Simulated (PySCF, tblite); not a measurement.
# C₅H₆FGaO: geometry, infrared bands and NMR shifts

Wanted: the infrared bands and NMR shifts of C₅H₆FGaO (`C=CC1=[CH][Ga]([F])[O]C1`), by calculation.

The runs use tblite 0.8.0 and PySCF 2.14.0, with density-fitted response routines of our own; the level of theory stands in each step. All values are computed, except where a source is named. Atoms count from 0, in the outputs and in this text.

## Step 1: The starting structure

14 atoms, charge 0, multiplicity 1; geometry from: force field or distance geometry start.

Bonds of the start (Å): C0–C1 1.29, C1–C2 1.49, C2–C3 1.31, C3–Ga4 2.19, Ga4–F5 1.97, Ga4–O6 2.10, O6–C7 1.36, C7–C2 1.45, C0–H8 1.07, C0–H9 1.11, C1–H10 1.09, C3–H11 1.07, C7–H12 1.14, C7–H13 1.13.

## Step 2: Optimising the geometry with GFN2-xTB

What the job is given:

```
{"job": {"kind": "relax", "xc": "GFN2-xTB", "basis": "xTB"}, "charge": 0, "multiplicity": 1}
C     -2.368900     0.108000    -0.480100
C     -1.513500    -0.064200     0.476800
C     -0.032700    -0.081800     0.286400
C      0.759900    -0.259000     1.310100
Ga     2.672400    -0.139400     0.247800
F      4.334800     0.379100     1.174300
O      1.554600     1.031800    -1.096300
C      0.602000     0.062200    -1.014000
H     -2.153500     0.267200    -1.514400
H     -3.445100     0.097700    -0.209500
H     -1.909400    -0.218800     1.483100
H      0.557000    -0.432400     2.349600
H      1.129500    -0.925800    -1.225200
H     -0.187800     0.174900    -1.811000
```

Run with:

```sh
> OMP_NUM_THREADS=1 python probes_run.py task.json out
```

The driver reads the jobs from task.json and runs them one after another.

Output:

```text
step      E/eV     max force
  0    -645.35380    3.146
  1    -645.66134    2.133
  2    -645.85953    1.874
  3    -646.15455    1.703
  4    -646.36469    1.880
  5    -646.53316    1.446
  6    -646.63686    0.885
  7    -646.68247    0.606
  8    -646.72330    0.589
  9    -646.74625    0.563
 10    -646.77990    0.504
 11    -646.80764    0.638
 12    -646.83597    0.637
 13    -646.86569    0.547
 14    -646.89561    0.520
 15    -646.92169    0.362
 16    -646.94680    0.447
 17    -646.97194    0.467
 18    -646.99448    0.356
 19    -647.01444    0.356
 20    -647.03242    0.366
 21    -647.04852    0.489
 22    -647.05537    0.475
 23    -647.07462    0.316
 24    -647.08339    0.192
 25    -647.09030    0.157
 26    -647.09581    0.193
 27    -647.10293    0.198
 28    -647.10921    0.205
 29    -647.11440    0.153
 30    -647.11714    0.131
 31    -647.11941    0.111
 32    -647.12109    0.121
 33    -647.12247    0.118
 34    -647.12363    0.091
 35    -647.12463    0.094
 36    -647.12559    0.086
 37    -647.12665    0.112
 38    -647.12772    0.093
 39    -647.12858    0.085
 40    -647.12919    0.075
 41    -647.12969    0.067
 42    -647.13017    0.067
 43    -647.13062    0.061
 44    -647.13106    0.073
 45    -647.13154    0.064
 46    -647.13214    0.092
 47    -647.13279    0.079
 48    -647.13332    0.064
 49    -647.13376    0.054
 50    -647.13429    0.077
 51    -647.13508    0.114
 52    -647.13602    0.109
 53    -647.13683    0.064
 54    -647.13734    0.050
 55    -647.13766    0.043
 56    -647.13794    0.049
 57    -647.13820    0.046
 58    -647.13841    0.037
 59    -647.13858    0.035
 60    -647.13875    0.034
 61    -647.13894    0.031
 62    -647.13920    0.041
 63    -647.13949    0.050
 64    -647.13977    0.045
 65    -647.13997    0.030
 66    -647.14010    0.027
 67    -647.14019    0.024
 68    -647.14028    0.025
 69    -647.14038    0.033
 70    -647.14051    0.034
 71    -647.14065    0.026
 72    -647.14077    0.030
 73    -647.14087    0.030
 74    -647.14095    0.027
 75    -647.14105    0.025
 76    -647.14116    0.029
 77    -647.14129    0.029
 78    -647.14142    0.033
 79    -647.14162    0.038
 80    -647.14192    0.047
 81    -647.14226    0.048
 82    -647.14251    0.037
 83    -647.14265    0.029
 84    -647.14273    0.023
 85    -647.14281    0.020
 86    -647.14289    0.022
 87    -647.14295    0.021
 88    -647.14299    0.015
 89    -647.14302    0.013
 90    -647.14305    0.014
 91    -647.14308    0.011
 92    -647.14310    0.010
 93    -647.14311    0.010
```

Along the way: (not every step is listed)

```csv
step,energy from step 0 (eV),largest force (eV/Å)
0,0.0000,3.1465
1,-0.3075,2.1333
2,-0.5057,1.8741
3,-0.8007,1.7029
4,-1.0109,1.8796
5,-1.1794,1.4457
6,-1.2831,0.8847
7,-1.3287,0.6056
8,-1.3695,0.5887
16,-1.5930,0.4472
24,-1.7296,0.1924
32,-1.7673,0.1208
40,-1.7754,0.0749
48,-1.7795,0.0642
56,-1.7841,0.0494
64,-1.7860,0.0447
72,-1.7870,0.0302
80,-1.7881,0.0471
88,-1.7892,0.0150
89,-1.7892,0.0127
90,-1.7893,0.0141
91,-1.7893,0.0112
92,-1.7893,0.0102
93,-1.7893,0.0102
```

Distances of close pairs at the start and the end, largest changes first:

```csv
bond,before (Å),after (Å),change (Å)
Ga4–O6,2.104,1.815,-0.289
Ga4–F5,1.973,1.752,-0.221
C3–Ga4,2.191,2.013,-0.178
C2–C7,1.454,1.531,+0.077
C7–H12,1.140,1.098,-0.042
C1–C2,1.493,1.456,-0.037
C0–C1,1.295,1.328,+0.033
C0–H9,1.110,1.077,-0.033
```

The final coordinates are the input of the step that follows.

## Step 3: Infrared spectrum with GFN2-xTB

What the job is given:

```
{"job": {"kind": "ir", "xc": "GFN2-xTB", "basis": "xTB"}, "charge": 0, "multiplicity": 1}
C     -2.350199    -0.125605    -0.525368
C     -1.478536    -0.145200     0.476631
C     -0.032293    -0.030138     0.353828
C      0.788254    -0.047320     1.401935
Ga     2.622130     0.143374     0.594247
F      4.340635     0.240046     0.919711
O      1.950529     0.219822    -1.090336
C      0.563722     0.117793    -1.049045
H     -2.054057    -0.018927    -1.554409
H     -3.407248    -0.215986    -0.341803
H     -1.835264    -0.254963     1.492839
H      0.513003    -0.144679     2.436779
H      0.252008    -0.756032    -1.635834
H      0.126637     1.017342    -1.501340
```

Output:

```text
mode    cm-1     km/mol
  1      64.0      1.87
  2      94.6     13.29
  3      99.0      6.83
  4     166.1      0.08
  5     204.9     32.97
  6     215.9      2.85
  7     248.8      2.60
  8     393.8      0.23
  9     396.2     18.62
 10     462.5    115.72
 11     505.4     18.78
 12     558.0     25.90
 13     638.8     20.47
 14     646.7      5.94
 15     713.5     23.19
 16     838.7      1.94
 17     902.6      9.05
 18     962.0     22.62
 19     971.0      1.53
 20     997.5      5.65
 21    1009.4     19.76
 22    1088.4     30.94
 23    1213.5      1.52
 24    1215.6     11.21
 25    1281.9      0.66
 26    1298.3      1.88
 27    1401.4      0.72
 28    1454.4      2.34
 29    1597.5     13.52
 30    1661.5      0.48
 31    2872.7     32.24
 32    2892.1     26.37
 33    3056.1     21.87
 34    3091.2      7.63
 35    3114.4      5.22
 36    3141.0     25.90
```

Which atoms move in the most intense modes:

```csv
cm⁻¹,km/mol,atoms
205,33.0,"O6 37 %, C3 17 %, Ga4 11 %, C7 10 %"
462,115.7,"F5 68 %, Ga4 26 %"
558,25.9,"O6 50 %, C1 20 %"
714,23.2,"H11 57 %, C3 12 %"
1088,30.9,"C7 44 %, O6 28 %"
2873,32.2,"H12 48 %, H13 43 %"
2892,26.4,"H13 51 %, H12 46 %"
3141,25.9,"H8 58 %, H9 31 %"
```

## Step 4: Shielding tensors: PBE0/pcSseg-1

The job, as its differences from that of step 3:

```diff
@@ -1,2 +1,2 @@
-{"job": {"kind": "ir", "xc": "GFN2-xTB", "basis": "xTB"}, "charge": 0, "multiplicity": 1}
+{"job": {"kind": "nmr", "xc": "PBE0", "basis": "pcSseg-1"}, "charge": 0, "multiplicity": 1}
 C     -2.350199    -0.125605    -0.525368
```

Method: GIAO PBE0/pcSseg-1 NMR shielding, non-relativistic, gas phase.

Output:

```text
coarse grid: 58632 points
cycle   1  E = -2292.9473434760  dE =  5.382e-01  |g| = 1.352e+00  |ddm| = 3.816e+00
cycle   2  E = -2292.3673553964  dE =  5.800e-01  |g| = 2.271e+00  |ddm| = 2.565e+00
cycle   3  E = -2293.1571239519  dE = -7.898e-01  |g| = 3.552e-01  |ddm| = 1.990e+00
cycle   4  E = -2293.1797612496  dE = -2.264e-02  |g| = 1.254e-01  |ddm| = 4.029e-01
cycle   5  E = -2293.1822769378  dE = -2.516e-03  |g| = 4.381e-02  |ddm| = 1.238e-01
cycle   6  E = -2293.1826985581  dE = -4.216e-04  |g| = 1.035e-02  |ddm| = 4.087e-02
cycle   7  E = -2293.1827232290  dE = -2.467e-05  |g| = 3.240e-03  |ddm| = 1.318e-02
cycle   8  E = -2293.1827253998  dE = -2.171e-06  |g| = 1.096e-03  |ddm| = 3.245e-03
final grid: 124376 points
cycle   9  E = -2293.1827198570  dE =  3.697e-07  |g| = 1.805e-03  |ddm| = 2.239e-03
cycle  10  E = -2293.1827183721  dE =  1.485e-06  |g| = 3.218e-03  |ddm| = 3.612e-03
cycle  11  E = -2293.1827204901  dE = -2.118e-06  |g| = 2.060e-04  |ddm| = 2.448e-03
cycle  12  E = -2293.1827204998  dE = -9.681e-09  |g| = 3.022e-05  |ddm| = 1.986e-04
cycle  13  E = -2293.1827204999  dE = -1.651e-10  |g| = 1.213e-05  |ddm| = 3.812e-05
converged SCF energy = -2293.1827204999

GIAO shielding tensors (ppm)
atom      isotropic    diamagn.    paramagn.     s11        s22        s33       span
  0 C       65.587     255.867    -190.280    -43.146     65.872    174.034    217.180
  1 C       44.697     251.729    -207.032    -66.824     54.535    146.381    213.205
  2 C       14.145     264.087    -249.942   -108.941     -3.520    154.895    263.837
  3 C       62.192     254.399    -192.207    -23.956     40.458    170.074    194.030
  4 Ga    1498.224    2641.092   -1142.868   1252.155   1583.979   1658.537    406.382
  5 F      340.717     475.831    -135.114    230.184    363.655    428.313    198.129
  6 O      236.431     399.025    -162.594     24.884    326.358    358.051    333.167
  7 C      117.785     242.762    -124.977     96.837    110.540    145.976     49.139
  8 H       25.957      32.275      -6.318     23.685     23.745     30.442      6.757
  9 H       26.142      28.320      -2.177     24.398     24.936     29.093      4.694
 10 H       24.679      31.695      -7.016     22.080     23.301     28.657      6.577
 11 H       25.235      32.207      -6.972     23.988     24.515     27.203      3.215
 12 H       26.792      29.797      -3.005     20.897     26.523     32.958     12.060
 13 H       26.788      29.807      -3.019     20.875     26.517     32.971     12.095
```

Wall time 1.8 min (1 thread of Intel Xeon at 2.50GHz, shared host); peak memory 0.99 GiB.

Shifts follow as δ = σ(reference) − σ, with reference shieldings (ppm) from runs at the same level and on the same kind of geometry: 1H TMS 31.72, 13C TMS 186.9, 19F CFCl3 170.9, 17O H2O 336.1. The references are single molecules in the gas phase, so shifts against H2O, NH3, PH3, H3PO4 or CFCl3 are not on the usual liquid scales and can be off by tens of ppm. Atoms listed in one row are averaged.

```csv
atoms,environment,σ (ppm),δ (ppm)
C2,fully substituted alkene carbon,14.1,172.8
C1,alkene CH,44.7,142.2
C3,alkene CH,62.2,124.7
C0,terminal =CH2 carbon,65.6,121.3
C7,allylic sp3 CH2 bonded to O,117.8,69.1
H10,hydrogen on an alkene CH,24.68,7.04
H11,hydrogen on an alkene CH,25.24,6.48
H8,hydrogen on a terminal =CH2 carbon,25.96,5.76
H9,hydrogen on a terminal =CH2 carbon,26.14,5.57
"H12, H13",hydrogen on an allylic sp3 CH2 bonded to O,26.79,4.93
Ga4,"Ga bonded to C, F, O, in a 5-membered ring",1498,–
F5,fluorine bonded to Ga,340.7,-169.8
O6,"oxygen bonded to C, Ga, in a 5-membered ring",236.4,99.6
```

Charges from the same density, by scheme (e):

```csv
atoms,Mulliken,IAO,Hirshfeld,ESP fit
C0,-0.13,-0.30,-0.08,-0.39
C1,-0.12,-0.14,-0.04,-0.28
C2,-0.31,0.02,0.00,0.43
C3,-0.39,-0.44,-0.17,-0.89
Ga4,1.17,1.11,0.61,1.12
F5,-0.49,-0.51,-0.30,-0.44
O6,-0.69,-0.61,-0.29,-0.58
C7,0.26,-0.05,-0.01,-0.02
```

Mayer bond orders: C0–C1 1.93, C1–C2 1.08, C2–C3 1.70, C3–Ga4 0.90, Ga4–F5 0.85, Ga4–O6 0.84, O6–C7 0.96, C7–C2 0.99.

Ring of atoms C2, C3, Ga4, O6, C7: NICS(0) -6.2, NICS(1) -4.5, NICS(1)zz -7.1 ppm (means of both faces).

Orbitals, density, ELF and potential are computed afterwards from the orbital file.

Frontier orbitals at PBE0/pcSseg-1, with the share of their density that lies nearest to each atom:

```csv
orbital,energy (eV),lies on
HOMO,-7.40,"C0, C3 about 27 % each; C1, C2 about 14 % each"
LUMO,-1.68,"Ga4 17 %; C0, C2, C3 about 17 % each; C1 10 %"
```

ELF in a plane through or near 12 of the atoms.

Ten even steps from '0' (0.00) to '9' (1.00):
```
0000000000000000000000000000
0000000000000000000000000000
0000000000000000000000000000
0000000000189400000000000000
0000000000599800683000000000
0000000000599804998000000000
0000000023589505997000000000
0001342135823735781057100000
0003685121746657634599700000
0005867156124118481899900000
0004887166104873267499700000
0002463114764340089822000000
0000120027474251099920000000
0000000037873661089920000000
0000000026841220017500000000
0000000002310000000000000000
0000000000000000000000000000
0000000000000000000000000000
0000000000000000000000000000
0000000000000000000000000000
```
The map spans 14.1 Å across and 9.8 Å up, centred on the molecule. Atoms in the plane (x, y in Å): C0 (2.4, -0.1), C1 (1.4, 0.7), C2 (0.0, 0.4), C3 (-1.0, 1.2), Ga4 (-2.7, 0.1), F5 (-4.4, 0.1), O6 (-1.7, -1.4), C7 (-0.4, -1.1), H8 (2.3, -1.2), H9 (3.4, 0.3), H10 (1.6, 1.8), H11 (-0.9, 2.3).

log10 of the density (e/Å³) in the same plane.

Ten even steps from ' ' (-4.0) to '@' (2.2):
```
                                                        
                                                        
                    ..::::....                          
                ....----==--::::::::....                
              ..::::==++++==--------::::                
          ..::::----++****++====++++==--..              
      ..::------====++****++==++****==--::::..          
    ..--==++====++++**####**++******++====--::..        
    ::==++**++++****************@@****++++++--..        
  ..--++##@@****@@%%**++**####******##****++==::        
    --++**##****%%%%++++******++++**%%****++--..        
    ::==++++++++++********##**====******++==::..        
      ::--======++**@@##**%%**====++**++==--::          
        ....::--==**##******++==--==++==--::            
            ..::==++**++++++====--------::..            
              ..::--==--------::::......                
                ..::::::::::::....                      
                                                        
                                                        
                                                        
```
The map spans 14.1 Å across and 9.8 Å up, centred on the molecule. Atoms in the plane (x, y in Å): C0 (2.4, -0.1), C1 (1.4, 0.7), C2 (0.0, 0.4), C3 (-1.0, 1.2), Ga4 (-2.7, 0.1), F5 (-4.4, 0.1), O6 (-1.7, -1.4), C7 (-0.4, -1.1), H8 (2.3, -1.2), H9 (3.4, 0.3), H10 (1.6, 1.8), H11 (-0.9, 2.3).

On the surface of density 0.002 e/bohr³ the electrostatic potential runs from -1.55 V near O6 to 2.56 V near Ga4.

## Step 5: What came out

| quantity | value |
| --- | --- |
| strongest single infrared mode (GFN2-xTB) | 462 cm⁻¹, 116 km/mol |
| zero-point energy (GFN2-xTB) | 59.3 kcal/mol |
| 13C shifts against TMS (PBE0/pcSseg-1) | 172.8, 142.2, 124.7, 121.3, 69.1 ppm |
| 1H shifts against TMS (PBE0/pcSseg-1, means over atoms taken as alike) | 7.04, 6.48, 5.76, 5.57, 4.93 ppm |
| 19F shifts against CFCl3 (PBE0/pcSseg-1) | -169.8 ppm |
| 17O shifts against H2O (PBE0/pcSseg-1) | 99.6 ppm |
| shieldings of Ga (PBE0/pcSseg-1) | Ga4 1498.2 ppm |
| surface potential, least and greatest | -1.55 V and 2.56 V |

What this shows: Relaxing lowered the energy by 1.789 eV in 93 steps; the close pair that moved most is Ga4–O6, from 2.104 to 1.815 Å. No mode is imaginary among the 36: a minimum at this level. The strongest single mode, at 462 cm⁻¹, moves mainly F5. GFN2-xTB is a fitted tight-binding method: band positions and strengths are rough. Its intensities can rank the bands wrongly. At PBE0/pcSseg-1: The widest tensor belongs to Ga4: span 406 ppm, with a paramagnetic part of -1143 ppm. By nearest atom (PBE0/pcSseg-1), the HOMO sits on C0, C3 about 27 % each; C1, C2 about 14 % each and the LUMO on Ga4 17 %; C0, C2, C3 about 17 % each. Spin-orbit coupling is left out, which matters for shieldings and couplings at and beside the heavy atoms.
